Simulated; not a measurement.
# GeBr4: from a guess to a relaxed structure, part 2 of 3

Where does this trial cell of GeBr4 go when cell and atoms are let free?

DFT PBE, scalar-relativistic, plane waves, PAW. The steps go on from the part before.

**3. Rough relaxation on the coarse mesh**

Contents of input.yaml:

```yaml
crystal:
  lattice:
    - [6.00244529, 0.0, 0.0]
    - [-3.00122264, 5.1982701, 0.0]
    - [0.0, 0.0, 6.54868698]
  atoms:
    - { symbol: Ge, position: [0.0, 0.0, 0.0] }
    - { symbol: Br, position: [0.0, 0.0, 0.5] }
    - { symbol: Br, position: [0.5, 0.0, 0.0] }
    - { symbol: Br, position: [0.0, 0.5, 0.0] }
    - { symbol: Br, position: [0.5, 0.5, 0.0] }
basis:
  ecutwfc: 420
kpoints:
  mp_grid: { grid: [3, 3, 4] }
hamiltonian:
  xc: pbe
scf:
  occupations: { method: gaussian, width: 0.1 }
  lower_state_search: "off"
output:
  forces: true
  stress: true
  eigenvalues: true
relax:
  adjacent_minimum: "off"
  f_tol: 0.04
  max_steps: 70
  cell: { stress_tol: 0.4 }
```

Launch:

```bash
dft run input.yaml --threads 1 --pin off --max-ram 2048MiB --backend cpu --events-out ev --progress --plain --runs-dir out
```

Standard output:

```text
Warning: RAYON_NUM_THREADS=1 ignored (pool sized by the plan → 1); use --threads N
Engine: dft, aarch64-unknown-linux-gnu
Pseudopotentials: kind: paw
Pseudopotential: Ge, paw, valence charge 14, recommended cutoff 420 eV (normal), Ge.paw
Pseudopotential: Br, paw, valence charge 7, recommended cutoff 420 eV (normal), Br.paw
Functional definition: PBE
  parameter kappa = 0.804
  parameter beta = 0.06672455060314922
  exchange = pbe_x(kappa = kappa, mu = beta*pi^2/3)
  correlation = pbe_c(beta = beta)
Crystal: 5 atoms, lattice volume = 204.334 Å³
Basis set: ecut = 420 eV, 3939 PW (Γ), exchange–correlation on 90×90×90 points (8 copies of the dense FFT grid, shifted against one another)
Bands: 26, of which v1, the nominal top of the filled ones, is band 21 counted from 1 (20 counted from 0)
Symmetry: 24 space group operations
Space group: P6/mmm (ITA 191), of the structure as read, at distance tolerance 5.9e-5 Å
k-points: 9 of 36
Non-local potential: Ge, projectors of the file, l = 0: 2, l = 1: 2, l = 2: 3, l = 3: 1
Non-local potential: Br, projectors of the file, l = 0: 2, l = 1: 2, l = 2: 2
PAW form: soft (Blöchl's): semilocal exchange-correlation on the pseudo side does not see the compensation charge
PAW one-centre angular grid: Ge, 590 points (default); XC on 64 Gauss nodes
PAW one-centre angular grid: Br, 110 points (default); XC on 64 Gauss nodes
Initial density: superposition of atomic densities (neutral atoms: chi_scale 0, normalization atom), corrected by the library's trained network
Initial wavefunctions: pseudopotential atomic-orbital guess
Functional: x = pbe(κ = 0.804, μ = 0.2195149727645171), c = pbe(β = 0.06672455060314922)
SCF iter   1: F=—  HF=-15427.440246 eV  |F-HF|=—  |Δ(HF+E_count)|=         —  Δρ=3.68e-3  dr2=5.76e-2  ethr=1.77e-3  ⟨swp⟩=8.1  Hψ=1154  notcnv=0
preconditioner: auto → LDOS  [insulator: Δε(μ)=0.693 eV  Ē_g=8.535 eV  σ=0.100 eV  W_gap=0.88  n_scr=28 (ndim 8)  ℏωp=14.7 eV  f_vac=0.237  D(μ)=5.91/eV (n_scr^D=40)  ε∞_Penn≈4.0  β→1.0]
SCF iter   2: F=—  HF=-15427.435084 eV  |F-HF|=—  |Δ(HF+E_count)|=   5.16e-3  Δρ=3.02e-3  dr2=5.83e-2  ethr=1.37e-4  ⟨swp⟩=2.0  Hψ=466  notcnv=0  defer=6
SCF iter   3: F=—  HF=-15427.429640 eV  |F-HF|=—  |Δ(HF+E_count)|=   5.44e-3  Δρ=1.37e-3  dr2=1.43e-2  ethr=1.37e-4  ⟨swp⟩=1.7  Hψ=316  notcnv=0  defer=6
SCF iter   4: F=—  HF=-15427.428722 eV  |F-HF|=—  |Δ(HF+E_count)|=   9.18e-4  Δρ=9.83e-4  dr2=7.24e-3  ethr=3.41e-5  ⟨swp⟩=1.2  Hψ=230  notcnv=0  defer=6
SCF iter   5: F=—  HF=-15427.427869 eV  |F-HF|=—  |Δ(HF+E_count)|=   8.53e-4  Δρ=1.39e-4  dr2=7.15e-5  ethr=1.72e-5  ⟨swp⟩=1.1  Hψ=229  notcnv=0  defer=6
SCF iter   6: F=—  HF=-15427.427889 eV  |F-HF|=—  |Δ(HF+E_count)|=   1.93e-5  Δρ=6.12e-5  dr2=2.05e-5  ethr=1.70e-7  ⟨swp⟩=2.3  Hψ=404  notcnv=0  defer=6
SCF iter   7: F=—  HF=-15427.427889 eV  |F-HF|=—  |Δ(HF+E_count)|=   2.53e-7  Δρ=2.64e-5  dr2=1.80e-6  ethr=4.87e-8  ⟨swp⟩=2.6  Hψ=369  notcnv=0  defer=6
SCF iter   8: F=—  HF=-15427.427889 eV  |F-HF|=—  |Δ(HF+E_count)|=   9.43e-8  Δρ=6.19e-6  dr2=2.26e-7  ethr=4.28e-9  ⟨swp⟩=1.7  Hψ=313  notcnv=0  defer=6
SCF iter   9: F=—  HF=-15427.427889 eV  |F-HF|=—  |Δ(HF+E_count)|=   2.23e-9  Δρ=3.49e-6  dr2=1.11e-7  ethr=2.38e-10  ⟨swp⟩=9.6  Hψ=1055  notcnv=0
SCF iter  10: F=-15427.427889 eV  HF=-15427.427889 eV  |F-HF|=5.63e-9  |Δ(HF+E_count)|=   5.89e-9  Δρ=1.04e-6  dr2=6.52e-9  ethr=2.38e-10  ⟨swp⟩=4.0  Hψ=704  notcnv=0
SCF 1 converged in 10 iterations: F = -15427.427889 eV  dr2 = 6.52e-9
relax step   1: F+E_penalty+E_count = -15427.42788861 eV  Δ(F+E_penalty+E_count) = +0.000e0 eV  max|allowed force component| = 1.494e-29 eV/Å  Δτ_max = 0.0000 Å  P = -1.417 GPa  Ω = 204.334 Å³  (10 SCF iters, dr2 threshold 1.00e-7 eV, accepted)
Crystal: 5 atoms, lattice volume = 194.370 Å³
Basis set: ecut = 420 eV, 3795 PW (Γ), exchange–correlation on 90×90×90 points (8 copies of the dense FFT grid, shifted against one another)
Initial density: handed on by an earlier stage of this run
Initial wavefunctions: those handed on with the density
iter 1 solved again at ethr=2.98e-4 eV; its pass at ethr=3.10e-3 eV (dr2=1.25e-1 eV) is discarded
SCF iter   1: F=—  HF=-15427.707548 eV  |F-HF|=—  |Δ(HF+E_count)|=         —  Δρ=4.39e-3  dr2=1.27e-1  ethr=2.98e-4  ⟨swp⟩=1.0  Hψ=1385  notcnv=0
preconditioner: auto → LDOS  [insulator: Δε(μ)=0.865 eV  Ē_g=8.639 eV  σ=0.100 eV  W_gap=0.51  n_scr=28 (ndim 8)  ℏωp=15.1 eV  f_vac=0.220  D(μ)=3.30/eV (n_scr^D=20)  ε∞_Penn≈4.0  β→1.0]
SCF iter   2: F=—  HF=-15427.905884 eV  |F-HF|=—  |Δ(HF+E_count)|=   1.98e-1  Δρ=1.73e-2  dr2=2.29e0  ethr=2.98e-4  ⟨swp⟩=2.7  Hψ=442  notcnv=0  defer=1  recentre
SCF iter   3: F=—  HF=-15427.686805 eV  |F-HF|=—  |Δ(HF+E_count)|=   2.19e-1  Δρ=1.78e-3  dr2=2.15e-2  ethr=2.98e-4  ⟨swp⟩=2.2  Hψ=470  notcnv=0
SCF iter   4: F=—  HF=-15427.686379 eV  |F-HF|=—  |Δ(HF+E_count)|=   4.26e-4  Δρ=1.68e-3  dr2=2.18e-2  ethr=5.13e-5  ⟨swp⟩=1.0  Hψ=306  notcnv=0
SCF iter   5: F=—  HF=-15427.684940 eV  |F-HF|=—  |Δ(HF+E_count)|=   1.44e-3  Δρ=5.83e-4  dr2=2.53e-3  ethr=5.13e-5  ⟨swp⟩=1.0  Hψ=228  notcnv=0
SCF iter   6: F=—  HF=-15427.684765 eV  |F-HF|=—  |Δ(HF+E_count)|=   1.74e-4  Δρ=1.82e-4  dr2=1.63e-4  ethr=6.03e-6  ⟨swp⟩=1.2  Hψ=230  notcnv=0
SCF iter   7: F=—  HF=-15427.684789 eV  |F-HF|=—  |Δ(HF+E_count)|=   2.36e-5  Δρ=1.33e-4  dr2=1.37e-4  ethr=3.89e-7  ⟨swp⟩=2.0  Hψ=242  notcnv=0
SCF iter   8: F=—  HF=-15427.684783 eV  |F-HF|=—  |Δ(HF+E_count)|=   5.81e-6  Δρ=8.49e-5  dr2=5.56e-5  ethr=3.26e-7  ⟨swp⟩=1.0  Hψ=228  notcnv=0
SCF iter   9: F=—  HF=-15427.684779 eV  |F-HF|=—  |Δ(HF+E_count)|=   3.80e-6  Δρ=1.74e-5  dr2=2.17e-6  ethr=1.32e-7  ⟨swp⟩=1.0  Hψ=228  notcnv=0
SCF iter  10: F=-15427.684779 eV  HF=-15427.684779 eV  |F-HF|=1.45e-9  |Δ(HF+E_count)|=   1.83e-7  Δρ=9.92e-7  dr2=1.62e-9  ethr=1.19e-9  ⟨swp⟩=6.2  Hψ=987  notcnv=0
SCF 2 converged in 10 iterations: F = -15427.684779 eV  dr2 = 1.62e-9
relax step   2: F+E_penalty+E_count = -15427.68477914 eV  Δ(F+E_penalty+E_count) = -2.569e-1 eV  max|allowed force component| = 1.835e-29 eV/Å  Δτ_max = 0.0000 Å  P = -1.342 GPa  Ω = 194.370 Å³  energy of the carried Pulay correction = +5.338e-4 eV  (10 SCF iters, dr2 threshold 5.00e-7 eV, accepted)
Crystal: 5 atoms, lattice volume = 184.942 Å³
Basis set: ecut = 420 eV, 3577 PW (Γ), exchange–correlation on 90×90×90 points (8 copies of the dense FFT grid, shifted against one another)
iter 1 solved again at ethr=1.04e-4 eV; its pass at ethr=3.10e-3 eV (dr2=4.37e-2 eV) is discarded
SCF iter   1: F=—  HF=-15427.943976 eV  |F-HF|=—  |Δ(HF+E_count)|=         —  Δρ=2.97e-3  dr2=4.49e-2  ethr=1.04e-4  ⟨swp⟩=1.4  Hψ=1399  notcnv=0
preconditioner: auto → LDOS  [insulator: Δε(μ)=0.855 eV  Ē_g=8.814 eV  σ=0.100 eV  W_gap=0.50  n_scr=28 (ndim 8)  ℏωp=15.4 eV  f_vac=0.202  D(μ)=3.40/eV (n_scr^D=20)  ε∞_Penn≈4.1  β→1.0]
SCF iter   2: F=—  HF=-15427.945110 eV  |F-HF|=—  |Δ(HF+E_count)|=   1.13e-3  Δρ=3.78e-3  dr2=9.95e-2  ethr=1.04e-4  ⟨swp⟩=2.3  Hψ=421  notcnv=0
SCF iter   3: F=—  HF=-15427.933926 eV  |F-HF|=—  |Δ(HF+E_count)|=   1.12e-2  Δρ=4.58e-4  dr2=5.84e-4  ethr=1.04e-4  ⟨swp⟩=1.1  Hψ=308  notcnv=0
SCF iter   4: F=—  HF=-15427.933787 eV  |F-HF|=—  |Δ(HF+E_count)|=   1.38e-4  Δρ=1.47e-4  dr2=5.64e-5  ethr=1.39e-6  ⟨swp⟩=2.0  Hψ=407  notcnv=0
SCF iter   5: F=—  HF=-15427.933800 eV  |F-HF|=—  |Δ(HF+E_count)|=   1.31e-5  Δρ=5.07e-5  dr2=3.14e-6  ethr=1.34e-7  ⟨swp⟩=2.2  Hψ=398  notcnv=0
SCF iter   6: F=—  HF=-15427.933799 eV  |F-HF|=—  |Δ(HF+E_count)|=   1.60e-6  Δρ=1.83e-5  dr2=1.30e-6  ethr=1.19e-9  ⟨swp⟩=9.4  Hψ=1227  notcnv=0
SCF iter   7: F=-15427.933799 eV  HF=-15427.933799 eV  |F-HF|=1.03e-8  |Δ(HF+E_count)|=   4.44e-8  Δρ=3.46e-6  dr2=1.60e-8  ethr=1.19e-9  ⟨swp⟩=4.0  Hψ=885  notcnv=0
SCF 3 converged in 7 iterations: F = -15427.933799 eV  dr2 = 1.60e-8
relax step   3: F+E_penalty+E_count = -15427.93379894 eV  Δ(F+E_penalty+E_count) = -2.490e-1 eV  max|allowed force component| = 1.011e-29 eV/Å  Δτ_max = 0.0000 Å  P = -1.235 GPa  Ω = 184.942 Å³  energy of the carried Pulay correction = +1.064e-3 eV  (7 SCF iters, dr2 threshold 5.00e-7 eV, accepted)
Crystal: 5 atoms, lattice volume = 175.379 Å³
Basis set: ecut = 420 eV, 3409 PW (Γ), exchange–correlation on 90×90×90 points (8 copies of the dense FFT grid, shifted against one another)
iter 1 solved again at ethr=4.93e-5 eV; its pass at ethr=3.10e-3 eV (dr2=2.07e-2 eV) is discarded
SCF iter   1: F=—  HF=-15428.143434 eV  |F-HF|=—  |Δ(HF+E_count)|=         —  Δρ=2.12e-3  dr2=2.01e-2  ethr=4.93e-5  ⟨swp⟩=2.6  Hψ=1559  notcnv=0
preconditioner: auto → LDOS  [insulator: Δε(μ)=0.169 eV  Ē_g=8.996 eV  σ=0.100 eV  W_gap=0.67  n_scr=26 (ndim 8)  ℏωp=15.9 eV  f_vac=0.183  D(μ)=2.44/eV (n_scr^D=8)  ε∞_Penn≈4.1  β→1.0]
SCF iter   2: F=—  HF=-15428.140433 eV  |F-HF|=—  |Δ(HF+E_count)|=   3.00e-3  Δρ=1.51e-3  dr2=8.63e-3  ethr=4.79e-5  ⟨swp⟩=2.0  Hψ=443  notcnv=0
SCF iter   3: F=—  HF=-15428.137577 eV  |F-HF|=—  |Δ(HF+E_count)|=   2.86e-3  Δρ=2.36e-4  dr2=1.35e-4  ethr=2.06e-5  ⟨swp⟩=2.0  Hψ=488  notcnv=0
SCF iter   4: F=—  HF=-15428.137556 eV  |F-HF|=—  |Δ(HF+E_count)|=   2.15e-5  Δρ=6.38e-5  dr2=5.13e-6  ethr=3.22e-7  ⟨swp⟩=2.2  Hψ=412  notcnv=0
SCF iter   5: F=-15428.137552 eV  HF=-15428.137552 eV  |F-HF|=1.71e-7  |Δ(HF+E_count)|=   4.08e-6  Δρ=1.38e-5  dr2=2.49e-7  ethr=1.19e-9  ⟨swp⟩=9.0  Hψ=1251  notcnv=0
SCF 4 converged in 5 iterations: F = -15428.137552 eV  dr2 = 2.49e-7
relax step   4: F+E_penalty+E_count = -15428.13755188 eV  Δ(F+E_penalty+E_count) = -2.038e-1 eV  max|allowed force component| = 2.878e-29 eV/Å  Δτ_max = 0.0000 Å  P = -0.681 GPa  Ω = 175.379 Å³  energy of the carried Pulay correction = +1.632e-3 eV  (5 SCF iters, dr2 threshold 5.00e-7 eV, accepted)
Crystal: 5 atoms, lattice volume = 166.741 Å³
Basis set: ecut = 420 eV, 3263 PW (Γ), exchange–correlation on 90×90×90 points (8 copies of the dense FFT grid, shifted against one another)
iter 1 solved again at ethr=1.09e-4 eV; its pass at ethr=3.10e-3 eV (dr2=4.58e-2 eV) is discarded
SCF iter   1: F=—  HF=-15428.222256 eV  |F-HF|=—  |Δ(HF+E_count)|=         —  Δρ=3.06e-3  dr2=4.47e-2  ethr=1.09e-4  ⟨swp⟩=1.2  Hψ=1453  notcnv=0
preconditioner: auto → LDOS  [insulator: Δε(μ)=0.394 eV  Ē_g=9.222 eV  σ=0.100 eV  W_gap=0.72  n_scr=26 (ndim 8)  ℏωp=16.3 eV  f_vac=0.162  D(μ)=2.12/eV (n_scr^D=8)  ε∞_Penn≈4.1  β→1.0]
SCF iter   2: F=—  HF=-15428.213372 eV  |F-HF|=—  |Δ(HF+E_count)|=   8.88e-3  Δρ=1.66e-3  dr2=4.27e-3  ethr=1.07e-4  ⟨swp⟩=2.0  Hψ=290  notcnv=0
SCF iter   3: F=—  HF=-15428.212324 eV  |F-HF|=—  |Δ(HF+E_count)|=   1.05e-3  Δρ=6.68e-4  dr2=1.73e-3  ethr=1.02e-5  ⟨swp⟩=2.0  Hψ=374  notcnv=0
SCF iter   4: F=—  HF=-15428.212013 eV  |F-HF|=—  |Δ(HF+E_count)|=   3.11e-4  Δρ=2.85e-4  dr2=2.71e-4  ethr=4.11e-6  ⟨swp⟩=1.6  Hψ=244  notcnv=0
SCF iter   5: F=—  HF=-15428.211965 eV  |F-HF|=—  |Δ(HF+E_count)|=   4.81e-5  Δρ=6.92e-5  dr2=1.37e-5  ethr=6.46e-7  ⟨swp⟩=2.0  Hψ=280  notcnv=0
SCF iter   6: F=—  HF=-15428.211960 eV  |F-HF|=—  |Δ(HF+E_count)|=   4.36e-6  Δρ=2.55e-5  dr2=5.11e-7  ethr=3.27e-8  ⟨swp⟩=2.0  Hψ=399  notcnv=0
SCF iter   7: F=-15428.211960 eV  HF=-15428.211960 eV  |F-HF|=2.13e-8  |Δ(HF+E_count)|=   7.09e-7  Δρ=4.81e-6  dr2=1.63e-8  ethr=1.19e-9  ⟨swp⟩=7.9  Hψ=1127  notcnv=0
SCF 5 converged in 7 iterations: F = -15428.211960 eV  dr2 = 1.63e-8
relax step   5: F+E_penalty+E_count = -15428.21195964 eV  Δ(F+E_penalty+E_count) = -7.441e-2 eV  max|allowed force component| = 8.204e-30 eV/Å  Δτ_max = 0.0000 Å  P = +0.232 GPa  Ω = 166.741 Å³  energy of the carried Pulay correction = +2.168e-3 eV  (7 SCF iters, dr2 threshold 5.00e-7 eV, accepted)
Basis set: ecut = 420 eV, 3263 PW (Γ), exchange–correlation on 90×90×72 points (8 copies of the dense FFT grid, shifted against one another)
Initial wavefunctions: pseudopotential atomic-orbital guess (no wavefunctions were taken with the density)
iter 1 solved again at ethr=4.89e-7 eV; its pass at ethr=3.10e-3 eV (dr2=2.06e-4 eV) is discarded
SCF iter   1: F=—  HF=-15428.208683 eV  |F-HF|=—  |Δ(HF+E_count)|=         —  Δρ=1.53e-4  dr2=2.25e-6  ethr=4.89e-7  ⟨swp⟩=4.0  Hψ=1878  notcnv=0
preconditioner: auto → LDOS  [insulator: Δε(μ)=0.393 eV  Ē_g=9.246 eV  σ=0.100 eV  W_gap=0.81  n_scr=26 (ndim 8)  ℏωp=16.3 eV  f_vac=0.168  D(μ)=2.55/eV (n_scr^D=8)  ε∞_Penn≈4.1  β→1.0]
SCF iter   2: F=—  HF=-15428.210100 eV  |F-HF|=—  |Δ(HF+E_count)|=   1.42e-3  Δρ=2.90e-5  dr2=7.86e-7  ethr=5.35e-9  ⟨swp⟩=3.0  Hψ=475  notcnv=0
SCF iter   3: F=—  HF=-15428.210096 eV  |F-HF|=—  |Δ(HF+E_count)|=   3.36e-6  Δρ=1.22e-5  dr2=1.86e-7  ethr=1.87e-9  ⟨swp⟩=2.0  Hψ=401  notcnv=0
SCF iter   4: F=—  HF=-15428.210098 eV  |F-HF|=—  |Δ(HF+E_count)|=   2.21e-6  Δρ=3.05e-6  dr2=1.29e-8  ethr=4.42e-10  ⟨swp⟩=2.0  Hψ=382  notcnv=0
SCF iter   5: F=-15428.210099 eV  HF=-15428.210099 eV  |F-HF|=1.20e-9  |Δ(HF+E_count)|=   1.46e-7  Δρ=4.22e-7  dr2=3.63e-10  ethr=7.62e-12  ⟨swp⟩=7.3  Hψ=1171  notcnv=0
SCF 6 converged in 5 iterations: F = -15428.210099 eV  dr2 = 3.63e-10
relax step   6: F+E_penalty+E_count = -15428.21009855 eV  Δ(F+E_penalty+E_count) = +1.861e-3 eV  max|allowed force component| = 7.047e-30 eV/Å  Δτ_max = 0.0000 Å  P = +0.231 GPa  Ω = 166.741 Å³  stress off target by 3.27e-1 GPa  SCF on the basis re-selected at this cell (its energy is not comparable with the rows above)  (5 SCF iters)
basis re-selected at this cell: Δ(F+E_penalty+E_count) = +1.861e-3 eV, ΔP = -0.001 GPa vs the last step (what re-selecting the basis moved, of the pressure what is left beyond the Pulay correction that the steps carried, after the strain that the cell walked since its last selection, with what the two solves' SCF thresholds leave and, on support functions, any second-order correction that the steps lacked; it is no measure of the basis error at this ecutwfc). The dense FFT grid was sized anew with the basis: this SCF ran on 45×45×36 points, the steps before it on 45×45×45, so part of this shift can come from that change (see relax.cell in the input reference). This SCF's stress stands 3.27e-1 GPa from its target on what of the cell is left free (relax.cell.stress_tol is 4.00e-1 GPa) and its largest allowed force component is 7.05e-30 eV/Å (relax.f_tol is 4.00e-2 eV/Å): within both
SCF converged after 5 iterations
Free energy (F): -15428.210099 eV
Harris-Foulkes:  -15428.210099 eV  (|F-HF|=1.20e-9)
Internal energy: -15428.197371 eV  (E = F + TS)
E sigma→0 (E₀):  -15428.203735 eV
Entropy (-TS):   -0.012728 eV (-2.546 meV/atom)
Fermi energy:    2.146484 eV
--- Per-component energies (eV) ---
  E_band       = -333.321059
  E_kinetic    = 635.365717
  E_local      = -4259.572650  (includes V_loc(G=0)·N_el)
  E_nonlocal   = 693.680370
  E_hartree    = 1708.278409
  E_xc         = -1127.224948
  E_vxc        = -470.662513  (∫ρ·V_xc dr)
  E_paw        = -11001.203499  (= ΣΔE_a)
  E_vpaw       = -348.687985  (= ΣTr[D̂ρ^β])
  E_aug_tail   = 0.000337  (compensation charges beyond the density's cutoff)
  E_ewald      = -2077.521107
  E_smearing   = -0.012728  (= −TS)
  E_closure    = 0.000000  (closes the sum)
  Σ components = -15428.210099   (vs F -15428.210099, Δ=0.00e0)
--- Forces (eV/Å), atoms counted from 1 ---
  atom   1  Ge     0.00000000     0.00000000     0.00000000
  atom   2  Br     0.00000000     0.00000000     0.00000000
  atom   3  Br     0.00000000     0.00000000    -0.00000000
  atom   4  Br    -0.00000000     0.00000000     0.00000000
  atom   5  Br     0.00000000     0.00000000    -0.00000000
  max |Σ_I F_I| component: 1.18e-29 eV/Å
--- Stress (GPa, compression-positive) ---
        0.183261       0.000000       0.000000
        0.000000       0.183261       0.000000
        0.000000       0.000000       0.327281
  P = ⅓ Tr σ = 0.2313 GPa (2.313 kbar)
--- Band table (eV; the first three rows and the last of 9) ---
  k-point 0: bands = ["-22.7330", "-22.7330", "-22.7009", "-22.6960", "-22.6960", "-13.1619", "-11.7083", "-11.4624", "-11.4624", "-4.2798", "-2.9617", "-2.6314", "-2.6314", "-2.3004", "-0.0071", "0.9746", "0.9746", "1.1669", "1.1669", "2.0791", "3.0347", "3.0347", "7.0912", "7.0912", "7.4625", "8.9100"]
  k-point 1: bands = ["-22.7330", "-22.7330", "-22.6999", "-22.6961", "-22.6961", "-13.1358", "-11.7060", "-11.4605", "-11.4605", "-5.1475", "-2.9550", "-2.5712", "-2.5712", "-1.0099", "0.2552", "0.8373", "0.8373", "1.1035", "1.1035", "2.0816", "3.0034", "3.0034", "6.8000", "6.8000", "7.1113", "8.2722"]
  k-point 2: bands = ["-22.7330", "-22.7330", "-22.6989", "-22.6961", "-22.6961", "-13.1089", "-11.7038", "-11.4586", "-11.4586", "-5.6563", "-2.9482", "-2.5068", "-2.5068", "-0.6555", "0.6955", "0.6955", "1.0422", "1.0422", "1.8325", "2.0841", "2.9771", "2.9771", "4.6021", "6.6346", "6.6346", "9.2200"]
  k-point 8: bands = ["-22.7328", "-22.7328", "-22.6987", "-22.6962", "-22.6962", "-12.3669", "-12.3669", "-11.7000", "-11.5501", "-6.2471", "-1.2897", "-1.2897", "-0.3327", "-0.3327", "-0.1915", "0.3348", "0.3348", "0.9544", "1.2751", "1.2751", "2.0316", "2.4767", "4.3218", "4.3534", "4.3534", "10.1212"]
--- Relaxed structure (5 steps of the walk, 5 accepted, 1 SCFs on fresh bases) ---
  F+E_penalty+E_count = -15428.21009855 eV   max|allowed force component| = 7.047e-30 eV/Å   (the final SCF, on the basis selected at the relaxed cell)
  cell:  # Å, volume = 166.7406 Å³
    - [6.0367147563826835, -2.9032326262333583e-9, 0.0]
    - [-3.0183573756770685, 5.227948335879409, 0.0]
    - [0.0, 0.0, 5.283351117910699]
  atoms:
    - { symbol: Ge, position: [-1.4502285860503495e-35, -1.1140158663833515e-35, 0.0] }
    - { symbol: Br, position: [9.651965402847845e-36, 1.4106706810274427e-35, 0.5] }
    - { symbol: Br, position: [0.49999999999999994, 0.0, 0.0] }
    - { symbol: Br, position: [0.0, 0.49999999999999994, 0.0] }
    - { symbol: Br, position: [0.4999999999999999, 0.49999999999999994, 0.0] }
```

Wall time 21 s (1 thread of Arm Neoverse V1, shared host); peak memory 0.43 GiB.

The steps of the relaxation:

| step | energy from step 1 (eV/cell) | largest force component (eV/Å) | pressure (GPa) | volume (Å³) |
| --- | --- | --- | --- | --- |
| 1 | 0.0000 | 0.0000 | -1.42 | 204.33 |
| 2 | -0.2569 | 0.0000 | -1.34 | 194.37 |
| 3 | -0.5059 | 0.0000 | -1.23 | 184.94 |
| 4 | -0.7097 | 0.0000 | -0.68 | 175.38 |
| 5 | -0.7841 | 0.0000 | 0.23 | 166.74 |
| 6 | -0.7822 | 0.0000 | 0.23 | 166.74 |

Step 1 is the start. Step 6 repeats the geometry before it on a plane-wave basis chosen anew for that cell, so its energy need not be comparable with the rows above.

|  | before | after | change |
| --- | --- | --- | --- |
| a (Å) | 6.002 | 6.037 | +0.6 % |
| b (Å) | 6.002 | 6.037 | +0.6 % |
| c (Å) | 6.549 | 5.283 | -19.3 % |
| volume (Å³/atom) | 40.87 | 33.35 | -18.4 % |
| shortest distance (Å) | 3.001 | 2.642 | -12.0 % |
| space group (0.01 Å) | P6/mmm | P6/mmm | same |

Forces and stress were held to the start's 24 operations: a distortion of lower symmetry was not tested.

[end of part 2 of 3]
